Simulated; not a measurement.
Working through vertical energies of changing the electron count of C2H6OSeSi, SMILES O=CC([SiH3])[SeH]

Computed with an electronic-structure code, Python API.

The cells in order, each with its output:

In [1]:
```python
import dft as az
```

In [2]:
```python
def total_energy(molecule, charge=0, unpaired=0):
    calc = molecule.calculation().basis(gaussian="def2-TZVP").functional("HF").scf(lower_state_search="off")
    if charge:
        calc = calc.charge(charge)
    if unpaired:
        calc = calc.spin("collinear", total=unpaired)
    report = calc.run(threads=1).report
    if report["published_state_doubts"]:
        print("  doubts:", report["published_state_doubts"])
    return report["free_energy_ev"]
```

In [3]:
```python
GEOMETRY = """
O    -1.53760    1.39460    0.11600
C    -0.46050    1.32180   -0.34780
C     0.17310   -0.01590   -0.44130
Si    0.53230   -0.72320    1.28040
Se   -0.86570   -1.25120   -1.51210
H     0.06810    2.22160   -0.70220
H     1.22740    0.09510   -0.90370
H     1.17600   -2.01640    1.16810
H    -0.84150   -0.89950    1.98170
H     1.28670    0.18540    2.10530
H    -0.69290   -0.36920   -2.72370
"""
```

In [4]:
```python
mol = az.Crystal.molecule()
for line in GEOMETRY.strip().splitlines():
    symbol, *xyz = line.split()
    mol = mol.atom(symbol, [float(v) for v in xyz])
```

In [5]:
```python
# total-energy differences at one geometry
parent = total_energy(mol, 0, 0)
cation = total_energy(mol, 1, 1)
print(f"E(N)   = {parent:.5f} eV")
print(f"E(N-1) = {cation:.5f} eV  (1 unpaired)")
print(f"vertical ionisation energy {cation - parent:.3f} eV")
```
```text
E(N)   = -77359.33537 eV
E(N-1) = -77351.19685 eV  (1 unpaired)
vertical ionisation energy 8.139 eV
```

At this unrelaxed geometry removing an electron costs 8.14 eV.

These settings explore the input space; basis and method may be short of convergence. The geometry is a force-field or estimated start, not a minimum of this method, and the basis set is short of its limit. All parts are taken at fixed geometry, without zero-point energy. At an unrelaxed start these energies can be a whole eV from those at the minimum, and a small affinity can change sign. Hartree-Fock leaves correlation out, so bond, atomisation and ionisation energies come out well too low. The whole script took 47 s on 1 thread of Arm Neoverse N1 (shared host), peak memory 0.82 GiB.
